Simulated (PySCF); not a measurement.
# C2EuN2 (Eu(NC)2): the cost of one run

Program: PySCF 2.14.0. Level of theory: PBE0, Eu lcecp-0-SVP with ECP53, N def2-SVP, C def2-SVP; scalar-relativistic core potentials, no spin–orbit coupling. These are calculated values, not measurements.

1 further run of the same task is left out (for a known fault of the program).

## Step 1: The starting structure

5 atoms, charge 0, spin multiplicity 1.

Bond lengths: Eu1–N2 2.516 Å, Eu1–N4 2.516 Å, N2–C3 1.180 Å, N4–C5 1.180 Å. Angles: N2–Eu1–N4 131.8°, Eu1–N2–C3 180.0°, Eu1–N4–C5 180.0°.

Geometry (Å):

```xyz
5

Eu    0.00000    0.00000    0.00000
N     2.29620    0.00000    1.02760
C     3.37330    0.00000    1.50960
N    -2.29620    0.00000    1.02760
C    -3.37330    0.00000    1.50960
```

Formal oxidation states: Eu +2. Each metal's 7 4f electrons lie in its core potential, so multiplicities, spins and levels count the valence alone.

## Step 2: SCF at the start, singlet

File run.py (the lines that set the calculation):

```python
mol = gto.M(atom='''
Eu     0.00000     0.00000     0.00000
N      2.29620     0.00000     1.02760
C      3.37330     0.00000     1.50960
N     -2.29620     0.00000     1.02760
C     -3.37330     0.00000     1.50960''',
    basis={'Eu': 'lcecp-0-SVP', 'N': 'def2-SVP', 'C': 'def2-SVP'},
    ecp={'Eu': 'lcecp-0-SVP'},
    charge=0, spin=0)
mf = dft.RKS(mol, xc='PBE0')
mf.grids.atom_grid = (50, 194)  # f atoms: unpruned, at least (60, 302)
mf = mf.density_fit()  # fitting sets: Eu AutoAux, N def2-universal-JKFIT, C def2-universal-JKFIT
mf.conv_tol = 1e-08; mf.max_cycle = 55
mf.kernel(dm0)  # dm0: free metal ions and neutral atoms
```

Command:

```
> OMP_NUM_THREADS=2 python run.py
```

What time and memory should one allow on 2 threads of Arm Neoverse V2, shared host?

About 2.3 s, with a peak of 0.43 GiB.
